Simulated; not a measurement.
# BaMo: a trial structure relaxed, part 2 of 2

Aim: relax a trial structure of BaMo and see where it ends.

DFT PBE, scalar-relativistic, plane waves, PAW. The steps go on from the part before.

## 5. Relaxation repeated from the relaxed cell

Contents of input.yaml:

```yaml
crystal:
  lattice:
    - [3.9587330244, 0.0, 0.0]
    - [0.0, 3.9587330244, 0.0]
    - [0.0, 0.0, 3.9587330244]
  atoms:
    - { symbol: Ba, position: [0.0, 0.0, 0.0] }
    - { symbol: Mo, position: [0.5, 0.5, 0.5], spin: 2.89 }
basis:
  ecutwfc: 420
kpoints:
  mp_grid: { grid: [14, 14, 14] }
hamiltonian:
  xc: pbe
scf:
  occupations: { method: gaussian, width: 0.1 }
output:
  forces: true
  stress: true
  eigenvalues: true
  populations: true
  write_density: true
  write_potential: true
  elf: true
  volumetric_format: npy
magnetization:
  spin_polarized: true
relax:
  adjacent_minimum: "off"
  f_tol: 0.01
  max_steps: 80
  cell: { stress_tol: 0.05 }
```

Launch:

```sh
> dft run input.yaml --threads 1 --pin off --max-ram 2048MiB --backend cpu --events-out ev --progress --plain --runs-dir out
```

Standard output, cut to the lines that bear on the results:

```text
Warning: RAYON_NUM_THREADS=1 ignored (pool sized by the plan → 1); use --threads N
[...]
Pseudopotentials: kind: paw
Pseudopotential: Ba, paw, valence charge 10, recommended cutoff 420 eV (normal), Ba.paw
Pseudopotential: Mo, paw, valence charge 14, recommended cutoff 420 eV (normal), Mo.paw
Functional definition: PBE
[...]
Crystal: 2 atoms, lattice volume = 62.040 Å³
Basis set: ecut = 420 eV, 1213 PW (Γ), exchange–correlation on 54×54×54 points (8 copies of the dense FFT grid, shifted against one another)
Bands: 18, of which v1, the nominal top of the filled ones, is band 12 counted from 1 (11 counted from 0)
Symmetry: 48 space group operations
Space group: Pm-3m (ITA 221), of the structure as read, at distance tolerance 4.0e-5 Å
Magnetic group: BNS 221.92 (UNI 1594), of the structure as read, at distance tolerance 4.0e-5 Å
k-points: 120 of 2744
[...]
Starting moments: Σ|m| = 2.89 μB on 1 of 2 sites
[...]
       -0.001432       0.000000       0.000000
        0.000000      -0.001432       0.000000
        0.000000       0.000000      -0.001432
  P = ⅓ Tr σ = -0.0014 GPa (-0.014 kbar)
--- Band table (eV; the first three rows and the last of 240) ---
  k-point 0 ↑: bands = ["-50.2760", "-24.4468", "-24.4468", "-24.4468", "-16.3268", "-1.3040", "-1.3040", "-1.3040", "7.0207", "8.6672", "8.6672", "10.1421", "10.1421", "10.1421", "14.1225", "14.1225", "16.7892", "16.7892"]
[...]
--- Relaxed structure (1 steps of the walk, 1 accepted, 1 SCFs on fresh bases) ---
  F+E_penalty+E_count = -10902.25981375 eV   max|allowed force component| = 5.292e-30 eV/Å   (the final SCF, on the basis selected at the relaxed cell)
  cell:  # Å, volume = 62.0396 Å³
    - [3.9587330244, 0.0, 0.0]
    - [0.0, 3.9587330244, 0.0]
    - [0.0, 0.0, 3.9587330244]
  atoms:
    - { symbol: Ba, position: [0.0, 0.0, 0.0] }
    - { symbol: Mo, position: [0.5, 0.5, 0.5] }
--- Löwdin populations: 2 sites ---
  site symbol       q [e]    m [muB]
     0     Ba      8.6367     0.0040
     1     Mo     14.7361     3.0464
  spilling = 0.026134 (of n_electrons = 24.000000)
```

It took 48 s on 1 thread of Arm Neoverse V1, shared host; peak memory 0.5 GiB.

Step by step:

```csv
step,E - E(step 1) (eV/cell),largest force component (eV/Å),pressure (GPa),volume (Å³)
1,0.0000,0.0000,0.00,62.04
2,0.0000,0.0000,0.00,62.04
```

Step 1 is the start. Step 2 repeats the geometry before it on a plane-wave basis chosen anew for that cell, so its energy need not be comparable with the rows above.

|  | before | after | change |
| --- | --- | --- | --- |
| a (Å) | 3.959 | 3.959 | 0.0 % |
| b (Å) | 3.959 | 3.959 | 0.0 % |
| c (Å) | 3.959 | 3.959 | 0.0 % |
| volume (Å³/atom) | 31.02 | 31.02 | 0.0 % |
| shortest distance (Å) | 3.428 | 3.428 | 0.0 % |
| space group (0.01 Å) | Pm-3m | Pm-3m | same |

The run keeps the 48 symmetry operations of the start, so it could not have lowered the symmetry.

Per atom:

```tsv
atom	moment in the atom's sphere (μB)	Löwdin electrons
Ba1	0.09	8.64
Mo2	2.63	14.74
```

The Löwdin counts miss 0.63 of the 24 electrons, which the atomic orbitals do not span, so they are no charges.

Density in a lattice plane of the grid's cell (edges 3.96 and 3.96 Å, at 0.000 of the third edge), which holds Ba.

Values in e/Å³, 12 rows by 12 columns:
```
0.73 1.11 1.30 0.66 0.21 0.08 0.06 0.08 0.21 0.66 1.30 1.11
1.33 1.30 0.94 0.40 0.15 0.08 0.07 0.08 0.15 0.40 0.94 1.30
0.80 0.66 0.40 0.19 0.11 0.08 0.08 0.08 0.11 0.19 0.40 0.66
0.25 0.21 0.15 0.11 0.09 0.09 0.09 0.09 0.09 0.11 0.15 0.21
0.09 0.08 0.08 0.08 0.09 0.10 0.11 0.10 0.09 0.08 0.08 0.08
0.06 0.06 0.07 0.08 0.09 0.11 0.11 0.11 0.09 0.08 0.07 0.06
0.09 0.08 0.08 0.08 0.09 0.10 0.11 0.10 0.09 0.08 0.08 0.08
0.25 0.21 0.15 0.11 0.09 0.09 0.09 0.09 0.09 0.11 0.15 0.21
0.80 0.66 0.40 0.19 0.11 0.08 0.08 0.08 0.11 0.19 0.40 0.66
1.33 1.30 0.94 0.40 0.15 0.08 0.07 0.08 0.15 0.40 0.94 1.30
0.73 1.11 1.30 0.66 0.21 0.08 0.06 0.08 0.21 0.66 1.30 1.11
0.20 0.73 1.33 0.80 0.25 0.09 0.06 0.09 0.25 0.80 1.33 0.73
```
Columns run along the first of these edges and rows up along the second, over one cell in 12 and 12 even steps from the bottom left corner. Atoms in the plane (fractional): Ba at (0.00, 0.00).

ELF in the same plane.

Ten even steps from '0' (0.00) to '9' (0.86):
```
002699974200000247999620
236899963110001136999863
889999742111111124799998
999997531111211113579999
999875311123332111357899
776532111234443211123567
332211122345554322111223
111111234556665543211111
000112245566666554221100
000112345666766654321100
000112245566666554221100
111111234556665543211111
332211122345554322111223
776532111234443211123567
999875311123332111357899
999997531111211113579999
889999742111111124799998
236899963110001136999863
002699974200000247999620
001589974200000247998510
```
Columns run along the first of these edges and rows up along the second, over one cell in 24 and 20 even steps from the bottom left corner. Atoms in the plane (fractional): Ba at (0.00, 0.00).

Both are smooth fields of the valence electrons: close to the nuclei they are not physical.

Spin density (up less down) in a lattice plane of the grid's cell (edges 3.96 and 3.96 Å, at 0.000 of the third edge), which holds Ba.

Ten even steps from '0' (-0.01 e/Å³) to '9' (0.02 e/Å³):
```
347997310000000001379974
788986421111111112468988
999976432222222223467999
877665433333333333456677
334444444444444444444443
111233445555555554433211
000123455555555555432100
000123455555555555432100
000123455554445555432100
000123455554445555432100
000123455554445555432100
000123455555555555432100
000123455555555555432100
111233445555555554433211
334444444444444444444443
877665433333333333456677
999976432222222223467999
788986421111111112468988
347997310000000001379974
236897310000000001379863
```
Columns run along the first of these edges and rows up along the second, over one cell in 24 and 20 even steps from the bottom left corner. Atoms in the plane (fractional): Ba at (0.00, 0.00).

Outside the cores ELF peaks at 0.61 between the atoms, 2.0 Å from Mo.

## 6. Results

What follows sums up all 2 parts. Changes of volume or cell count from the first structure of part 1.

```
                              quantity                                                                      value
symmetry at the end (tolerance 0.05 Å)                                                space group Pm-3m (No. 221)
                     conventional cell  a = 3.959 Å, b = 3.959 Å, c = 3.959 Å, α = 90.00°, β = 90.00°, γ = 90.00°
                                volume                                                              31.02 Å³/atom
              energy over the elements                                                              +1.66 eV/atom
                       gap on the mesh                                                               none (metal)
                          total moment                                                               3.06 μB/cell
```

**Reading.** The space group Pm-3m (No. 221) is kept, and the volume per atom grows by 12.5 % from the first guess. With a positive formation energy it can't be a ground state. No finished test with a distortion of lower symmetry is shown, so the end may be a saddle point. Other magnetic orders were not searched.
